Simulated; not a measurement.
# TiRh: a trial structure relaxed, part 2 of 4

The task: take a trial cell of TiRh to zero force and stress, then test the end with a random kick.

DFT PBE, scalar-relativistic, plane waves, PAW. The steps go on from the part before.

## 5. Changed: basis.precision f64, eigensolver.kind davidson

input.yaml reads:

```yaml
crystal:
  lattice:
    - [2.9600349718, 0.0, 0.0]
    - [0.0, 2.9600349718, 0.0]
    - [0.0, 0.0, 3.4204814919]
  atoms:
    - { symbol: Ti, position: [0.5, 0.5, 0.5] }
    - { symbol: Rh, position: [0.0, 0.0, 0.0] }
basis:
  ecutwfc: 420
  precision: f64
kpoints:
  mp_grid: { grid: [18, 18, 16] }
hamiltonian:
  xc: pbe
scf:
  occupations: { method: gaussian, width: 0.1 }
  eigensolver: { kind: davidson }
output:
  forces: true
  eigenvalues: true
  stress: true
```

On the command line:

```
dft run input.yaml --threads 1 --pin off --max-ram 2560MiB --backend cpu --events-out ev --progress --plain --runs-dir out
```

The log of the run, shortened:

```text
Warning: RAYON_NUM_THREADS=1 ignored (pool sized by the plan → 1); use --threads N
[...]
Pseudopotentials: kind: paw
Pseudopotential: Ti, paw, valence charge 12, recommended cutoff 420 eV (normal), Ti.paw
Pseudopotential: Rh, paw, valence charge 17, recommended cutoff 420 eV (normal), Rh.paw
Functional definition: PBE
[...]
Crystal: 2 atoms, lattice volume = 29.970 Å³
[...]
--- Stress (GPa, compression-positive) ---
        0.002958       0.000000       0.000000
        0.000000       0.002958       0.000000
        0.000000       0.000000       0.003072
  P = ⅓ Tr σ = 0.0030 GPa (0.030 kbar)
--- Band table (eV; the first three rows and the last of 495) ---
  k-point 0: bands = ["-60.4304", "-39.0336", "-28.3100", "-28.2636", "-28.2636", "-15.2382", "-15.1188", "-15.1188", "11.0178", "13.2361", "13.4019", "15.9853", "15.9853", "16.8007", "18.5836", "19.6593", "20.9257", "21.0393", "21.0393"]
[...]
```

Run time: 38 s. Hardware: 1 thread of Intel Xeon at 2.50GHz (Skylake/Cascade Lake), shared host; peak memory 0.47 GiB.

| run | ending | energy change | pressure (GPa) | gap (eV) | force (eV/Å) | cycles | time |
| --- | --- | --- | --- | --- | --- | --- | --- |
| step 4 | converged | 0 | 0.0 | 0.00 | 0.00 | - | 2.7 min |
| variant | converged | 0.0 meV/atom | 0.0 | 0.00 | 0.00 | 6 | 38 s |

The changed arithmetic precision and solver doesn't alter the result here (within 0.5 meV/atom).

## 6. Kick test: the unmoved cell on a coarse mesh

input.yaml reads:

```yaml
crystal:
  lattice:
    - [0.0, 0.0, 3.4204814919]
    - [5.9200699437, 0.0, 0.0]
    - [0.0, 5.9200699437, 0.0]
  atoms:
    - { symbol: Ti, position: [0.5, 0.25, 0.25] }
    - { symbol: Ti, position: [0.5, 0.25, 0.75] }
    - { symbol: Ti, position: [0.5, 0.75, 0.25] }
    - { symbol: Ti, position: [0.5, 0.75, 0.75] }
    - { symbol: Rh, position: [0.0, 0.5, 0.0] }
    - { symbol: Rh, position: [0.0, 0.5, 0.5] }
    - { symbol: Rh, position: [0.0, 0.0, 0.0] }
    - { symbol: Rh, position: [0.0, 0.0, 0.5] }
basis:
  ecutwfc: 420
kpoints:
  mp_grid: { grid: [6, 4, 4] }
hamiltonian:
  xc: pbe
scf:
  occupations: { method: gaussian, width: 0.2 }
  lower_state_search: "off"
output:
  forces: true
  stress: true
  eigenvalues: true
```

On the command line:

```
dft run input.yaml --threads 1 --pin off --max-ram 2560MiB --backend cpu --events-out ev --progress --plain --runs-dir out
```

The log of the run, shortened:

```text
[...]
SCF converged after 6 iterations
Free energy (F): -35616.184271 eV
[...]
E sigma→0 (E₀):  -35616.055642 eV
Entropy (-TS):   -0.257258 eV (-32.157 meV/atom)
Fermi energy:    18.372983 eV
[...]
--- Forces (eV/Å), atoms counted from 1 ---
  atom   1  Ti    -0.00000000    -0.00000000     0.00000000
  atom   2  Ti     0.00000000     0.00000000     0.00000000
  atom   3  Ti    -0.00000000     0.00000000    -0.00000000
[...]
  atom   5  Rh    -0.00000000    -0.00000000    -0.00000000
  atom   6  Rh    -0.00000000    -0.00000000    -0.00000000
  atom   7  Rh     0.00000000    -0.00000000    -0.00000000
  atom   8  Rh    -0.00000000    -0.00000000    -0.00000000
[...]
--- Stress (GPa, compression-positive) ---
        0.649769      -0.000000       0.000000
       -0.000000       0.649769       0.000000
        0.000000       0.000000      -0.898792
  P = ⅓ Tr σ = 0.1336 GPa (1.336 kbar)
--- Band table (eV; the first three rows and the last of 24) ---
[...]
```

Wall time 16 s (1 thread of Intel Xeon at 2.50GHz (Skylake/Cascade Lake), shared host); peak memory 0.49 GiB.

The cell holds 8 atoms, 4 times the relaxed one.

(Continued in part 3 of 4.)
